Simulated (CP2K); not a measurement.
**PM6 run of BSiH4OF (SMILES O[SiH2]BF)**

Aim: the vertical singlet–triplet gap of BSiH4OF at PM6, from 2 runs. 

The calculation is run with CP2K 2026.2.

1 further run of the same task is left out (set aside as unsound or not needed).

## (1) Starting point

BSiH4OF: 8 atoms, total charge 0, spin state singlet. SMILES: `O[SiH2]BF`. The shape is that of a GFN2-xTB optimisation. This is one conformer, not always the lowest.

Bond lengths: O1–Si2 1.638 Å, Si2–B3 1.977 Å, B3–F4 1.318 Å, O1–H5 0.953 Å, Si2–H6 1.477 Å, Si2–H7 1.463 Å, B3–H8 1.184 Å. Angles: O1–Si2–B3 112.4°, Si2–B3–F4 120.4°, O1–Si2–H6 108.3°, O1–Si2–H7 99.0°, B3–Si2–H6 112.3°, B3–Si2–H7 116.3°, Si2–O1–H5 123.0°, Si2–B3–H8 126.5°, F4–B3–H8 113.1°, H6–Si2–H7 107.6°.

## (2) The energy at PM6

molecule.xyz reads:

```xyz
8

O     -1.212070     0.914430    -0.894770
Si     0.109200     0.689350     0.046020
B      0.576130    -1.221830     0.241750
F      1.772430    -1.576420     0.665410
H     -2.044570     0.480610    -0.731730
H     -0.132060     1.343360     1.348460
H      1.061230     1.516030    -0.695620
H     -0.130270    -2.145540     0.020470
```

run.inp reads:

```
&GLOBAL
 PROJECT run
 RUN_TYPE ENERGY
 PRINT_LEVEL MEDIUM
&END

&FORCE_EVAL
 METHOD QS
 &DFT
  CHARGE 0
  MULTIPLICITY 1
  &QS
   METHOD PM6
   EPS_DEFAULT 1.0E-10
   &SE
    &COULOMB
     CUTOFF [angstrom] 50
     RC_RANGE [angstrom] 0
    &END
    &EXCHANGE
     CUTOFF [angstrom] 50
     RC_RANGE [angstrom] 0
    &END
   &END
  &END
  &POISSON
   PERIODIC NONE
   POISSON_SOLVER ANALYTIC
  &END
  &SCF
   SCF_GUESS ATOMIC
   EPS_SCF 1.0E-07
   MAX_SCF 80
   ADDED_MOS 2
   &DIAGONALIZATION
    ALGORITHM STANDARD
   &END
   &MIXING
    METHOD DIRECT_P_MIXING
    ALPHA 0.4
   &END
  &END
  &PRINT
   &MOMENTS
    PERIODIC F
    REFERENCE COM
    MAX_MOMENT 1
   &END
   &MO ON
    ENERGIES T
    OCCUPATION_NUMBERS T
    NDIGITS 6
    &EACH
     QS_SCF 0
    &END
    ADD_LAST NUMERIC
   &END
   &HIRSHFELD OFF
   &END
  &END
 &END
 &SUBSYS
  &CELL
   ABC [angstrom] 13.8 13.7 12.2
   PERIODIC NONE
  &END
  &TOPOLOGY
   COORD_FILE_NAME molecule.xyz
   COORD_FILE_FORMAT XYZ
   &CENTER_COORDINATES
   &END
  &END
 &END
&END
```

Command:

```
$ OMP_NUM_THREADS=1 cp2k.psmp -i run.inp > run.out 2>&1
```

Standard output:

```text
CP2K| version string:                                       CP2K version 2026.2
[...]
 GLOBAL| Method name                                                        CP2K
[...]
 GLOBAL| Run type                                                         ENERGY
[...]
                             - Atoms:                                          8
[...]
                             - Spherical basis functions:                     25
[...]
 Number of electrons:                                                         24
[...]
     1 P_Mix/Diag. 0.40E+00    0.0     0.65946477       -30.0493519733 -3.00E+01
[...]
    26 DIIS/Diag.  0.54E-07    0.0     0.00000004       -34.7574627409 -2.84E-14
  *** SCF run converged in    26 steps ***
  Core-core repulsion energy [eV]:                           1149.65545327734162
  Core Hamiltonian energy [eV]:                             -1565.64932632657019
  Two-electron integral energy [eV]:                        -1059.60957494528429
  Electronic energy [eV]:                                   -2095.45411379921234
  Total energy [eV]:                                         -945.79866052187083
  Atomic reference energy [eV]:                               941.26162472940291
  Heat of formation [kcal/mol]:                              -104.62653919678333
[...]
 SE_DIPOLE| Moment [Debye]          2.03089042       0.61580675      -0.42590119
 SE_DIPOLE| Derivative [a.u.]       0.00000000       0.00000000       0.00000000
 ENERGY| Total FORCE_EVAL ( QS ) energy [hartree]            -34.757462740873819
[...]
```

Run time: 0.22 s. Hardware: 1 thread of Arm Neoverse V2, shared host.

## (3) The triplet at the same level

molecule.xyz is that of step 2.

qs.inp reads:

```
&GLOBAL
  PROJECT qs
  RUN_TYPE ENERGY
  PRINT_LEVEL MEDIUM
&END GLOBAL

&FORCE_EVAL
  METHOD Quickstep
  &DFT
    CHARGE 0
    MULTIPLICITY 3
    UKS T
    # Quickstep
    &QS
      METHOD PM6
      EPS_DEFAULT 1.0E-10
      &SE
        &COULOMB
          CUTOFF [angstrom] 50
          RC_RANGE [angstrom] 0
        &END COULOMB
        &EXCHANGE
          CUTOFF [angstrom] 50
          RC_RANGE [angstrom] 0
        &END EXCHANGE
      &END SE
    &END QS
    # isolated system
    &POISSON
      PERIODIC NONE
      POISSON_SOLVER ANALYTIC
    &END POISSON
    &SCF
      SCF_GUESS ATOMIC
      EPS_SCF 1.0E-07
      MAX_SCF 50
      &OT ON
        MINIMIZER DIIS
        PRECONDITIONER FULL_ALL
      &END OT
      &OUTER_SCF
        EPS_SCF 1.0E-07
        MAX_SCF 10
      &END OUTER_SCF
    &END SCF
    # extra output
    &PRINT
      &MOMENTS
        PERIODIC F
        REFERENCE COM
        MAX_MOMENT 1
      &END MOMENTS
      &MO_CUBES
        NLUMO 3
        NHOMO -1
        WRITE_CUBE F
      &END MO_CUBES
      &HIRSHFELD OFF
      &END HIRSHFELD
    &END PRINT
  &END DFT
  &SUBSYS
    # box in angstrom
    &CELL
      ABC [angstrom] 13.8 13.7 12.2
      PERIODIC NONE
    &END CELL
    &TOPOLOGY
      COORD_FILE_NAME molecule.xyz
      COORD_FILE_FORMAT XYZ
      &CENTER_COORDINATES
      &END CENTER_COORDINATES
    &END TOPOLOGY
  &END SUBSYS
&END FORCE_EVAL
```

Command:

```
$ OMP_NUM_THREADS=1 cp2k.psmp -i qs.inp > qs.out 2>&1
```

Standard output:

```text
CP2K| version string:                                       CP2K version 2026.2
[...]
 GLOBAL| Method name                                                        CP2K
[...]
 GLOBAL| Run type                                                         ENERGY
[...]
                             - Atoms:                                          8
[...]
                             - Spherical basis functions:                     25
[...]
 Number of electrons:                                                         13
[...]
     1 OT DIIS     0.15E+00    0.0     0.18309824       -30.9614164938 -3.10E+01
[...]
     4 OT DIIS     0.15E+00    0.0     0.00000008       -34.6615494555 -1.65E-11
  *** SCF run converged in     4 steps ***
  Core-core repulsion energy [eV]:                           1149.65545327734162
  Core Hamiltonian energy [eV]:                             -1560.09605059658475
  Two-electron integral energy [eV]:                        -1065.49625995569772
  Electronic energy [eV]:                                   -2092.84418057443327
  Total energy [eV]:                                         -943.18872729709199
  Atomic reference energy [eV]:                               941.26162472940291
  Heat of formation [kcal/mol]:                               -44.44004446014421
[...]
 SE_DIPOLE| Moment [Debye]          2.59729708      -0.63939737      -0.19009221
 SE_DIPOLE| Derivative [a.u.]       0.00000000       0.00000000       0.00000000
 *** WARNING in qs_scf_post_se.F:140 :: Printing of MO cube files not ***
 *** implemented for Semi-Empirical method.                           ***
 ENERGY| Total FORCE_EVAL ( QS ) energy [hartree]            -34.661549455517331
[...]
```

It took 1.4 s on 1 thread of Arm Neoverse V2, shared host.

## (4) What came out

Level: PM6.

| quantity | value |
| --- | --- |
| singlet: total energy | -34.75746 Eh |
| singlet: dipole moment | 2.16 D |
| singlet: HOMO energy | -9.35 eV |
| singlet: LUMO energy | -0.67 eV |
| singlet: HOMO–LUMO gap | 8.68 eV |
| singlet: heat of formation | -104.6 kcal/mol |
| triplet: total energy | -34.66155 Eh |
| triplet: dipole moment | 2.68 D |
| triplet: heat of formation | -44.4 kcal/mol |
| vertical energy of the triplet above the singlet | 2.610 eV |

In words: At this shape the triplet lies 2.61 eV (60 kcal/mol) above the singlet.
